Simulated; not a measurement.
# C3N2: from a guess to a relaxed structure, part 2 of 4

The task: take a trial cell of C3N2 to zero force and stress.

DFT PBE, scalar-relativistic, plane waves, PAW. The steps go on from the part before.

### Step 4. A loose first relaxation

File input.yaml:

```yaml
crystal:
  lattice:
    - [2.61827797, 1.51166349, 2.16816646]
    - [-2.61827797, 1.51166349, 2.16816646]
    - [0.0, -3.02332698, 2.16816646]
  atoms:
    - { symbol: C, position: [0.5, 0.2449, 0.7551] }
    - { symbol: C, position: [0.7551, 0.5, 0.2449] }
    - { symbol: C, position: [0.2449, 0.7551, 0.5] }
    - { symbol: "N", position: [0.25209999, 0.25209999, 0.25209999] }
    - { symbol: "N", position: [0.74790001, 0.74790001, 0.74790001] }
basis:
  ecutwfc: 420
kpoints:
  mp_grid: { grid: [6, 6, 6] }
hamiltonian:
  xc: pbe
scf:
  occupations: { method: gaussian, width: 0.1 }
  lower_state_search: "off"
output:
  forces: true
  stress: true
  eigenvalues: true
relax:
  adjacent_minimum: "off"
  f_tol: 0.04
  max_steps: 70
  cell: { stress_tol: 0.4 }
```

Run with:

```console
$ dft run input.yaml --threads 1 --pin off --max-ram 2560MiB --backend cpu --events-out ev --progress --plain --runs-dir out
```

What it wrote:

```text
Warning: RAYON_NUM_THREADS=1 ignored (pool sized by the plan → 1); use --threads N
Engine: dft, aarch64-unknown-linux-gnu
Pseudopotentials: kind: paw
Pseudopotential: C, paw, valence charge 4, recommended cutoff 420 eV (normal), C.paw
Pseudopotential: N, paw, valence charge 5, recommended cutoff 420 eV (normal), N.paw
Functional definition: PBE
  parameter kappa = 0.804
  parameter beta = 0.06672455060314922
  exchange = pbe_x(kappa = kappa, mu = beta*pi^2/3)
  correlation = pbe_c(beta = beta)
Crystal: 5 atoms, lattice volume = 51.489 Å³
Basis set: ecut = 420 eV, 1021 PW (Γ), exchange–correlation on 50×50×50 points (8 copies of the dense FFT grid, shifted against one another)
Bands: 16, of which v1, the nominal top of the filled ones, is band 11 counted from 1 (10 counted from 0)
Symmetry: 6 space group operations
Space group: R32 (ITA 155), of the structure as read, at distance tolerance 3.7e-5 Å
k-points: 32 of 216 (time reversal used)
Non-local potential: C, projectors of the file, l = 0: 2, l = 1: 2, l = 2: 1
Non-local potential: N, projectors of the file, l = 0: 2, l = 1: 2, l = 2: 1
PAW form: soft (Blöchl's): semilocal exchange-correlation on the pseudo side does not see the compensation charge
PAW one-centre angular grid: C, 110 points (default); XC on 64 Gauss nodes
PAW one-centre angular grid: N, 110 points (default); XC on 64 Gauss nodes
Initial density: superposition of atomic densities (neutral atoms: chi_scale 0, normalization atom), corrected by the library's trained network
Initial wavefunctions: pseudopotential atomic-orbital guess
Functional: x = pbe(κ = 0.804, μ = 0.2195149727645171), c = pbe(β = 0.06672455060314922)
SCF iter   1: F=—  HF=-1500.951971 eV  |F-HF|=—  |Δ(HF+E_count)|=         —  Δρ=5.59e-3  dr2=1.42e-2  ethr=1.77e-3  ⟨swp⟩=5.0  Hψ=2266  notcnv=0
preconditioner: auto → none  [metal: Δε(μ)=0.016 eV  Ē_g=8.889 eV  σ=0.100 eV  W_gap=0.09  n_scr=6 (ndim 8)  ℏωp=24.3 eV  f_vac=0.000  D(μ)=3.77/eV (n_scr^D=32)  sad-step TF]
SCF iter   2: F=—  HF=-1500.951029 eV  |F-HF|=—  |Δ(HF+E_count)|=   9.42e-4  Δρ=3.07e-3  dr2=4.68e-3  ethr=6.44e-5  ⟨swp⟩=1.2  Hψ=816  notcnv=0
SCF iter   3: F=—  HF=-1500.951748 eV  |F-HF|=—  |Δ(HF+E_count)|=   7.20e-4  Δρ=6.60e-4  dr2=2.66e-4  ethr=2.13e-5  ⟨swp⟩=2.1  Hψ=709  notcnv=0
SCF iter   4: F=—  HF=-1500.951671 eV  |F-HF|=—  |Δ(HF+E_count)|=   7.74e-5  Δρ=1.71e-4  dr2=8.40e-6  ethr=1.21e-6  ⟨swp⟩=2.0  Hψ=770  notcnv=0
SCF iter   5: F=—  HF=-1500.951749 eV  |F-HF|=—  |Δ(HF+E_count)|=   7.78e-5  Δρ=3.90e-5  dr2=4.07e-7  ethr=3.82e-8  ⟨swp⟩=2.1  Hψ=830  notcnv=0
SCF iter   6: F=-1500.951749 eV  HF=-1500.951749 eV  |F-HF|=6.37e-10  |Δ(HF+E_count)|=   4.51e-7  Δρ=6.42e-6  dr2=1.89e-8  ethr=4.55e-10  ⟨swp⟩=5.8  Hψ=2254  notcnv=0
SCF 1 converged in 6 iterations: F = -1500.951749 eV  dr2 = 1.89e-8
relax step   1: F+E_penalty+E_count = -1500.95174930 eV  Δ(F+E_penalty+E_count) = +0.000e0 eV  max|allowed force component| = 9.170e-1 eV/Å  Δτ_max = 0.0000 Å  P = -24.275 GPa  Ω = 51.489 Å³  (6 SCF iters, dr2 threshold 1.00e-7 eV, accepted)
Crystal: 5 atoms, lattice volume = 45.543 Å³
Basis set: ecut = 420 eV, 877 PW (Γ), exchange–correlation on 50×50×50 points (8 copies of the dense FFT grid, shifted against one another)
Initial density: handed on by an earlier stage of this run
Initial wavefunctions: those handed on with the density
iter 1 solved again at ethr=1.86e-4 eV; its pass at ethr=3.10e-3 eV (dr2=4.08e-2 eV) is discarded
SCF iter   1: F=—  HF=-1501.978688 eV  |F-HF|=—  |Δ(HF+E_count)|=         —  Δρ=1.06e-2  dr2=4.09e-2  ethr=1.86e-4  ⟨swp⟩=1.0  Hψ=3954  notcnv=0
preconditioner: auto → none  [metal: Δε(μ)=0.021 eV  Ē_g=9.735 eV  σ=0.100 eV  W_gap=0.11  n_scr=6 (ndim 8)  ℏωp=25.8 eV  f_vac=0.000  D(μ)=2.67/eV (n_scr^D=26)]
SCF iter   2: F=—  HF=-1501.972747 eV  |F-HF|=—  |Δ(HF+E_count)|=   5.94e-3  Δρ=4.39e-3  dr2=6.22e-3  ethr=1.86e-4  ⟨swp⟩=2.0  Hψ=751  notcnv=0
SCF iter   3: F=—  HF=-1501.972731 eV  |F-HF|=—  |Δ(HF+E_count)|=   1.62e-5  Δρ=1.08e-3  dr2=4.63e-4  ethr=2.83e-5  ⟨swp⟩=2.2  Hψ=837  notcnv=0
SCF iter   4: F=—  HF=-1501.972676 eV  |F-HF|=—  |Δ(HF+E_count)|=   5.46e-5  Δρ=2.57e-4  dr2=1.36e-5  ethr=2.11e-6  ⟨swp⟩=2.1  Hψ=767  notcnv=0
iter 5 did not close the SCF: its close was put off for the readings that it lacked (scf_convergence_deferred on its scf_iter line)
SCF iter   5: F=-1501.972687 eV  HF=-1501.972687 eV  |F-HF|=1.35e-7  |Δ(HF+E_count)|=   1.11e-5  Δρ=2.73e-5  dr2=1.58e-7  ethr=6.18e-8  ⟨swp⟩=2.3  Hψ=822  notcnv=0
SCF iter   6: F=-1501.972687 eV  HF=-1501.972687 eV  |F-HF|=6.10e-9  |Δ(HF+E_count)|=   1.79e-7  Δρ=4.32e-6  dr2=3.22e-9  ethr=7.17e-10  ⟨swp⟩=2.2  Hψ=1848  notcnv=0
SCF 2 converged in 6 iterations: F = -1501.972687 eV  dr2 = 3.22e-9
relax step   2: F+E_penalty+E_count = -1501.97268741 eV  Δ(F+E_penalty+E_count) = -1.021e0 eV  max|allowed force component| = 9.815e-1 eV/Å  Δτ_max = 0.0628 Å  P = -16.700 GPa  Ω = 45.543 Å³  energy of the carried Pulay correction = +2.024e-2 eV  (6 SCF iters, dr2 threshold 5.00e-7 eV, accepted)
Crystal: 5 atoms, lattice volume = 40.400 Å³
Basis set: ecut = 420 eV, 799 PW (Γ), exchange–correlation on 50×50×50 points (8 copies of the dense FFT grid, shifted against one another)
iter 1 solved again at ethr=5.72e-4 eV; its pass at ethr=3.10e-3 eV (dr2=1.26e-1 eV) is discarded
SCF iter   1: F=—  HF=-1502.894431 eV  |F-HF|=—  |Δ(HF+E_count)|=         —  Δρ=2.29e-2  dr2=1.26e-1  ethr=5.72e-4  ⟨swp⟩=1.0  Hψ=4110  notcnv=0
preconditioner: auto → none  [metal: Δε(μ)=0.071 eV  Ē_g=10.658 eV  σ=0.100 eV  W_gap=0.36  n_scr=6 (ndim 8)  ℏωp=27.4 eV  f_vac=0.000  D(μ)=2.68/eV (n_scr^D=26)]
SCF iter   2: F=—  HF=-1502.868650 eV  |F-HF|=—  |Δ(HF+E_count)|=   2.58e-2  Δρ=7.68e-3  dr2=1.24e-2  ethr=5.72e-4  ⟨swp⟩=2.7  Hψ=935  notcnv=0
SCF iter   3: F=—  HF=-1502.867817 eV  |F-HF|=—  |Δ(HF+E_count)|=   8.33e-4  Δρ=3.30e-3  dr2=1.85e-3  ethr=5.65e-5  ⟨swp⟩=2.1  Hψ=792  notcnv=0
SCF iter   4: F=—  HF=-1502.867827 eV  |F-HF|=—  |Δ(HF+E_count)|=   9.58e-6  Δρ=3.59e-4  dr2=1.87e-5  ethr=8.42e-6  ⟨swp⟩=2.1  Hψ=811  notcnv=0
SCF iter   5: F=—  HF=-1502.867754 eV  |F-HF|=—  |Δ(HF+E_count)|=   7.23e-5  Δρ=3.97e-5  dr2=2.93e-7  ethr=8.51e-8  ⟨swp⟩=2.5  Hψ=859  notcnv=0
SCF iter   6: F=-1502.867754 eV  HF=-1502.867754 eV  |F-HF|=1.02e-8  |Δ(HF+E_count)|=   1.86e-7  Δρ=7.12e-6  dr2=8.04e-9  ethr=1.33e-9  ⟨swp⟩=2.2  Hψ=1910  notcnv=0
SCF 3 converged in 6 iterations: F = -1502.867754 eV  dr2 = 8.04e-9
relax step   3: F+E_penalty+E_count = -1502.86775445 eV  Δ(F+E_penalty+E_count) = -8.951e-1 eV  max|allowed force component| = 2.287e0 eV/Å  Δτ_max = 0.0854 Å  P = -7.477 GPa  Ω = 40.400 Å³  energy of the carried Pulay correction = +3.987e-2 eV  (6 SCF iters, dr2 threshold 5.00e-7 eV, accepted)
[... from here on, the SCF cycles and remarks between the steps are left out ...]
relax step   4: F+E_penalty+E_count = -1505.32559779 eV  Δ(F+E_penalty+E_count) = -2.458e0 eV  max|allowed force component| = 5.502e0 eV/Å  Δτ_max = 0.1361 Å  P = -3.019 GPa  Ω = 36.336 Å³  energy of the carried Pulay correction = +5.701e-2 eV  (6 SCF iters, dr2 threshold 5.00e-7 eV, accepted)
relax step   5: F+E_penalty+E_count = -1509.37199311 eV  Δ(F+E_penalty+E_count) = -4.046e0 eV  max|allowed force component| = 5.683e0 eV/Å  Δτ_max = 0.1952 Å  P = +4.339 GPa  Ω = 34.055 Å³  energy of the carried Pulay correction = +6.735e-2 eV  (6 SCF iters, dr2 threshold 5.00e-7 eV, accepted)
relax step   6: F+E_penalty+E_count = -1511.37035736 eV  Δ(F+E_penalty+E_count) = -1.998e0 eV  max|allowed force component| = 2.156e0 eV/Å  Δτ_max = 0.1952 Å  P = +12.160 GPa  Ω = 34.027 Å³  energy of the carried Pulay correction = +6.748e-2 eV  (6 SCF iters, dr2 threshold 5.00e-7 eV, accepted)
relax step   7: F+E_penalty+E_count = -1511.84394767 eV  Δ(F+E_penalty+E_count) = -4.736e-1 eV  max|allowed force component| = 1.477e-1 eV/Å  Δτ_max = 0.0953 Å  P = +9.322 GPa  Ω = 35.899 Å³  energy of the carried Pulay correction = +5.895e-2 eV  (6 SCF iters, dr2 threshold 5.00e-7 eV, accepted)
relax step   8: F+E_penalty+E_count = -1511.86299161 eV  Δ(F+E_penalty+E_count) = -1.904e-2 eV  max|allowed force component| = 5.280e-1 eV/Å  Δτ_max = 0.0215 Å  P = -7.724 GPa  Ω = 38.569 Å³  energy of the carried Pulay correction = +4.740e-2 eV  (6 SCF iters, dr2 threshold 5.00e-7 eV, accepted)
relax step   9: F+E_penalty+E_count = -1511.91141618 eV  Δ(F+E_penalty+E_count) = -4.842e-2 eV  max|allowed force component| = 4.130e-1 eV/Å  Δτ_max = 0.0084 Å  P = +1.045 GPa  Ω = 38.738 Å³  energy of the carried Pulay correction = +4.669e-2 eV  (6 SCF iters, dr2 threshold 5.00e-7 eV, accepted)
relax step  10: F+E_penalty+E_count = -1511.93135855 eV  Δ(F+E_penalty+E_count) = -1.994e-2 eV  max|allowed force component| = 6.012e-2 eV/Å  Δτ_max = 0.0222 Å  P = -0.202 GPa  Ω = 38.133 Å³  energy of the carried Pulay correction = +4.924e-2 eV  (6 SCF iters, dr2 threshold 5.00e-7 eV, accepted)
relax step  11: F+E_penalty+E_count = -1511.93139308 eV  Δ(F+E_penalty+E_count) = -3.453e-5 eV  max|allowed force component| = 3.272e-3 eV/Å  Δτ_max = 0.0029 Å  P = -0.004 GPa  Ω = 38.192 Å³  energy of the carried Pulay correction = +4.899e-2 eV  (6 SCF iters, dr2 threshold 5.00e-7 eV, accepted)
relax step  12: F+E_penalty+E_count = -1511.95338678 eV  Δ(F+E_penalty+E_count) = -2.199e-2 eV  max|allowed force component| = 1.154e-2 eV/Å  Δτ_max = 0.0000 Å  P = +0.507 GPa  Ω = 38.192 Å³  stress off target by 2.67e0 GPa  SCF on the basis re-selected at this cell (its energy is not comparable with the rows above)  (6 SCF iters)
relax step  13: F+E_penalty+E_count = -1511.95701515 eV  Δ(F+E_penalty+E_count) = -3.628e-3 eV  max|allowed force component| = 1.372e-2 eV/Å  Δτ_max = 0.0064 Å  P = +0.191 GPa  Ω = 38.529 Å³  energy of the carried Pulay correction = -2.235e-3 eV  (6 SCF iters, dr2 threshold 5.00e-7 eV, accepted)
relax step  14: F+E_penalty+E_count = -1511.95633774 eV  Δ(F+E_penalty+E_count) = +6.774e-4 eV  max|allowed force component| = 7.105e-3 eV/Å  Δτ_max = 0.0036 Å  P = -0.061 GPa  Ω = 38.737 Å³  energy of the carried Pulay correction = -3.584e-3 eV  (6 SCF iters, dr2 threshold 5.00e-7 eV, accepted)
iter 1 solved again at ethr=6.99e-8 eV; its pass at ethr=3.10e-3 eV (dr2=1.54e-5 eV) is discarded
SCF iter   1: F=—  HF=-1511.960493 eV  |F-HF|=—  |Δ(HF+E_count)|=         —  Δρ=1.88e-4  dr2=1.74e-6  ethr=6.99e-8  ⟨swp⟩=3.9  Hψ=3996  notcnv=0
SCF iter   2: F=—  HF=-1511.960559 eV  |F-HF|=—  |Δ(HF+E_count)|=   6.58e-5  Δρ=9.98e-5  dr2=4.78e-7  ethr=7.91e-9  ⟨swp⟩=2.2  Hψ=874  notcnv=0
iter 3 did not close the SCF: its close was put off for the readings that it lacked (scf_convergence_deferred on its scf_iter line)
SCF iter   3: F=-1511.960561 eV  HF=-1511.960561 eV  |F-HF|=5.55e-9  |Δ(HF+E_count)|=   2.43e-6  Δρ=5.33e-6  dr2=2.49e-9  ethr=2.17e-9  ⟨swp⟩=2.0  Hψ=865  notcnv=0
iter 4 did not close the SCF: its close was put off for the readings that it lacked (scf_convergence_deferred on its scf_iter line)
SCF iter   4: F=-1511.960561 eV  HF=-1511.960561 eV  |F-HF|=2.91e-11  |Δ(HF+E_count)|=   5.70e-9  Δρ=7.04e-7  dr2=7.66e-11  ethr=1.13e-11  ⟨swp⟩=2.0  Hψ=861  notcnv=0
iter 5 did not close the SCF: its close was put off for the readings that it lacked (scf_convergence_deferred on its scf_iter line)
SCF iter   5: F=-1511.960561 eV  HF=-1511.960561 eV  |F-HF|=4.55e-13  |Δ(HF+E_count)|=  3.34e-11  Δρ=1.07e-7  dr2=5.12e-12  ethr=1.00e-12  ⟨swp⟩=1.0  Hψ=512  notcnv=0
SCF iter   6: F=-1511.960561 eV  HF=-1511.960561 eV  |F-HF|=6.82e-13  |Δ(HF+E_count)|=  1.14e-12  Δρ=3.47e-8  dr2=4.34e-13  ethr=1.00e-12  ⟨swp⟩=1.9  Hψ=1259  notcnv=0
SCF 15 converged in 6 iterations: F = -1511.960561 eV  dr2 = 4.34e-13
relax step  15: F+E_penalty+E_count = -1511.96056111 eV  Δ(F+E_penalty+E_count) = -4.223e-3 eV  max|allowed force component| = 6.420e-3 eV/Å  Δτ_max = 0.0000 Å  P = +0.091 GPa  Ω = 38.737 Å³  stress off target by 1.96e-1 GPa  SCF on the basis re-selected at this cell (its energy is not comparable with the rows above)  (6 SCF iters)
basis re-selected at this cell: Δ(F+E_penalty+E_count) = -4.223e-3 eV, ΔP = +0.152 GPa vs the last step (what re-selecting the basis moved, of the pressure what is left beyond the Pulay correction that the steps carried, after the strain that the cell walked since its last selection, with what the two solves' SCF thresholds leave and, on support functions, any second-order correction that the steps lacked; it is no measure of the basis error at this ecutwfc). This SCF's stress stands 1.96e-1 GPa from its target on what of the cell is left free (relax.cell.stress_tol is 4.00e-1 GPa) and its largest allowed force component is 6.42e-3 eV/Å (relax.f_tol is 4.00e-2 eV/Å): within both
SCF converged after 6 iterations
Free energy (F): -1511.960561 eV
Harris-Foulkes:  -1511.960561 eV  (|F-HF|=6.82e-13)
Internal energy: -1511.944724 eV  (E = F + TS)
E sigma→0 (E₀):  -1511.952643 eV
Entropy (-TS):   -0.015837 eV (-3.167 meV/atom)
Fermi energy:    8.554630 eV
--- Per-component energies (eV) ---
  E_band       = -25.704098
  E_kinetic    = 526.698940
  E_local      = -767.201284  (includes V_loc(G=0)·N_el)
  E_nonlocal   = 172.808564
  E_hartree    = 211.638890
  E_xc         = -258.516633
  E_vxc        = -323.821782  (∫ρ·V_xc dr)
  E_paw        = -551.751506  (= ΣΔE_a)
  E_vpaw       = -57.466542  (= ΣTr[D̂ρ^β])
  E_aug_tail   = 0.000228  (compensation charges beyond the density's cutoff)
  E_ewald      = -845.621923
  E_smearing   = -0.015837  (= −TS)
  E_closure    = 0.000000  (closes the sum)
  Σ components = -1511.960561   (vs F -1511.960561, Δ=0.00e0)
--- Forces (eV/Å), atoms counted from 1 ---
  atom   1  C     -0.00320994     0.00555978    -0.00000000
  atom   2  C     -0.00320994    -0.00555978     0.00000000
  atom   3  C      0.00641989     0.00000000     0.00000000
  atom   4  N      0.00000000    -0.00000000    -0.00086899
  atom   5  N     -0.00000000     0.00000000     0.00086899
  max |Σ_I F_I| component: 3.01e-16 eV/Å
--- Stress (GPa, compression-positive) ---
        0.039202       0.000000      -0.000000
        0.000000       0.039202       0.000000
       -0.000000       0.000000       0.195584
  P = ⅓ Tr σ = 0.0913 GPa (0.913 kbar)
--- Band table (eV; the first three rows and the last of 32) ---
  k-point 0: bands = ["-14.4037", "-9.9195", "-5.1901", "-5.1901", "-1.5520", "-1.5520", "3.0661", "3.2888", "4.9890", "7.1297", "7.1297", "9.4833", "9.4833", "15.7082", "16.7836", "16.7836"]
  k-point 1: bands = ["-14.2129", "-10.3156", "-5.2442", "-4.9291", "-1.7143", "-1.3752", "2.8395", "3.2453", "5.0657", "6.8472", "7.6975", "8.8524", "9.7275", "15.1894", "16.5078", "17.1925"]
  k-point 2: bands = ["-13.7003", "-11.1847", "-5.2857", "-4.5720", "-1.8329", "-1.0038", "2.4552", "2.7860", "5.4337", "6.6167", "7.7541", "8.2024", "10.7304", "14.6263", "16.4169", "17.1870"]
  k-point 31: bands = ["-13.2338", "-10.4223", "-5.7505", "-5.7505", "-1.8357", "-1.8357", "-1.8041", "4.3655", "6.7071", "8.3441", "8.3441", "10.7720", "10.7720", "13.6491", "17.0002", "17.0002"]
--- Relaxed structure (13 steps of the walk, 13 accepted, 2 SCFs on fresh bases) ---
  F+E_penalty+E_count = -1511.96056111 eV   max|allowed force component| = 6.420e-3 eV/Å   (the final SCF, on the basis selected at the relaxed cell)
  cell:  # Å, volume = 38.7366 Å³
    - [2.123542538169698, 1.2260278560478963, 2.479754133845673]
    - [-2.123542538169698, 1.2260278560478963, 2.479754133845673]
    - [1.3290391210422122e-33, -2.452055712095792, 2.479754133845673]
  atoms:
    - { symbol: C, position: [0.4999999999999999, 0.15041817627687215, 0.8495818237231281] }
    - { symbol: C, position: [0.8495818237231278, 0.5000000000000001, 0.15041817627687198] }
    - { symbol: C, position: [0.15041817627687226, 0.8495818237231277, 0.5000000000000001] }
    - { symbol: N, position: [0.1682853461460708, 0.1682853461460708, 0.16828534614607082] }
    - { symbol: N, position: [0.831714653853929, 0.831714653853929, 0.8317146538539291] }
```

Wall time 46 s (1 thread of Arm Neoverse V1, shared host); peak memory 0.32 GiB.

Step by step:

| step | E - E(step 1) (eV/cell) | largest force component (eV/Å) | pressure (GPa) | volume (Å³) |
| --- | --- | --- | --- | --- |
| 1 | 0.0000 | 0.9170 | -24.28 | 51.49 |
| 2 | -1.0209 | 0.9815 | -16.70 | 45.54 |
| 3 | -1.9160 | 2.2871 | -7.48 | 40.40 |
| 4 | -4.3738 | 5.5018 | -3.02 | 36.34 |
| 5 | -8.4202 | 5.6829 | 4.34 | 34.06 |
| 6 | -10.4186 | 2.1559 | 12.16 | 34.03 |
| 7 | -10.8922 | 0.1477 | 9.32 | 35.90 |
| 8 | -10.9112 | 0.5280 | -7.72 | 38.57 |
| 9 | -10.9597 | 0.4130 | 1.04 | 38.74 |
| 10 | -10.9796 | 0.0601 | -0.20 | 38.13 |
| 11 | -10.9796 | 0.0033 | 0.00 | 38.19 |
| 12 | -11.0016 | 0.0115 | 0.51 | 38.19 |
| 13 | -11.0053 | 0.0137 | 0.19 | 38.53 |
| 14 | -11.0046 | 0.0071 | -0.06 | 38.74 |
| 15 | -11.0088 | 0.0064 | 0.09 | 38.74 |

Step 1 is the start. Steps 12, 15 each repeat the geometry before them on a plane-wave basis chosen anew, so the energy can jump there without any move.

Lengths and angles in the start's conventional setting:

|  | before | after | change |
| --- | --- | --- | --- |
| a (Å) | 5.237 | 4.247 | -18.9 % |
| b (Å) | 5.237 | 4.247 | -18.9 % |
| c (Å) | 6.504 | 7.439 | +14.4 % |
| volume (Å³/atom) | 10.30 | 7.75 | -24.8 % |
| shortest distance (Å) | 2.059 | 1.383 | -32.8 % |
| space group (0.01 Å) | R32 | R32 | same |

The run keeps the 6 symmetry operations of the start, so it could not have lowered the symmetry.

### Step 5. Spin check on a coarse mesh

File input.yaml:

```yaml
crystal:
  lattice:
    - [2.1235425382, 1.226027856, 2.4797541338]
    - [-2.1235425382, 1.226027856, 2.4797541338]
    - [0.0, -2.4520557121, 2.4797541338]
  atoms:
    - { symbol: C, position: [0.5, 0.1504181763, 0.8495818237], spin: 1.0 }
    - { symbol: C, position: [0.8495818237, 0.5, 0.1504181763], spin: 1.0 }
    - { symbol: C, position: [0.1504181763, 0.8495818237, 0.5], spin: 1.0 }
    - { symbol: "N", position: [0.1682853461, 0.1682853461, 0.1682853461], spin: 1.0 }
    - { symbol: "N", position: [0.8317146539, 0.8317146539, 0.8317146539], spin: 1.0 }
basis:
  ecutwfc: 420
kpoints:
  mp_grid: { grid: [6, 6, 6] }
hamiltonian:
  xc: pbe
scf:
  occupations: { method: gaussian, width: 0.1 }
  lower_state_search: "off"
output:
  forces: true
  stress: true
  eigenvalues: true
  populations: true
magnetization:
  spin_polarized: true
```

Run with:

```console
$ dft run input.yaml --threads 1 --pin off --max-ram 2560MiB --backend cpu --events-out ev --progress --plain --runs-dir out
```

What it wrote, cut to the lines that bear on the results:

```text
[...]
SCF converged after 30 iterations
Magnetization: 0.3394 μB (11.1697 up, 10.8303 down)
Absolute magnetization: 0.3425 μB (∫|ρ↑−ρ↓|, with the PAW one-centre terms)
Spin contamination: 0.0050 ħ² per cell (⟨S²⟩ above its minimum at these occupations)
[...]
  k-point 0 ↑: bands = ["-14.4283", "-9.9378", "-5.2204", "-5.2204", "-1.5935", "-1.5935", "3.0499", "3.2124", "4.9228", "7.0764", "7.0764", "9.3434", "9.3434", "15.6472", "16.7409", "16.7409", "17.2621", "19.2066", "19.2066"]
[...]
--- Löwdin populations: 5 sites ---
  site symbol       q [e]    m [muB]
     0      C      3.9885     0.1087
     1      C      3.9885     0.1087
     2      C      3.9885     0.1087
     3      N      4.9171     0.0054
     4      N      4.9171     0.0054
  spilling = 0.009097 (of n_electrons = 22.000000)
```

Run time: 16 s. Hardware: 1 thread of Arm Neoverse V1, shared host; peak memory 0.3 GiB.

By site:

| atom | moment in the atom's sphere (μB) | Löwdin electrons |
| --- | --- | --- |
| C1 | 0.05 | 3.99 |
| C2 | 0.05 | 3.99 |
| C3 | 0.05 | 3.99 |
| N4 | 0.01 | 4.92 |
| N5 | 0.01 | 4.92 |

The Löwdin counts miss 0.20 of the 22 electrons, which the atomic orbitals do not span, so they are no charges.

The same cell is solved with trial moments on C and N. The largest site moment that stays is 0.05 μB and the cell's total 0.34 μB. The workflow keeps spin only above 0.25 μB on a site, so the next run goes without spin, although a moment survived, so a magnetic state may lie a little lower.

(Continued in part 3 of 4.)
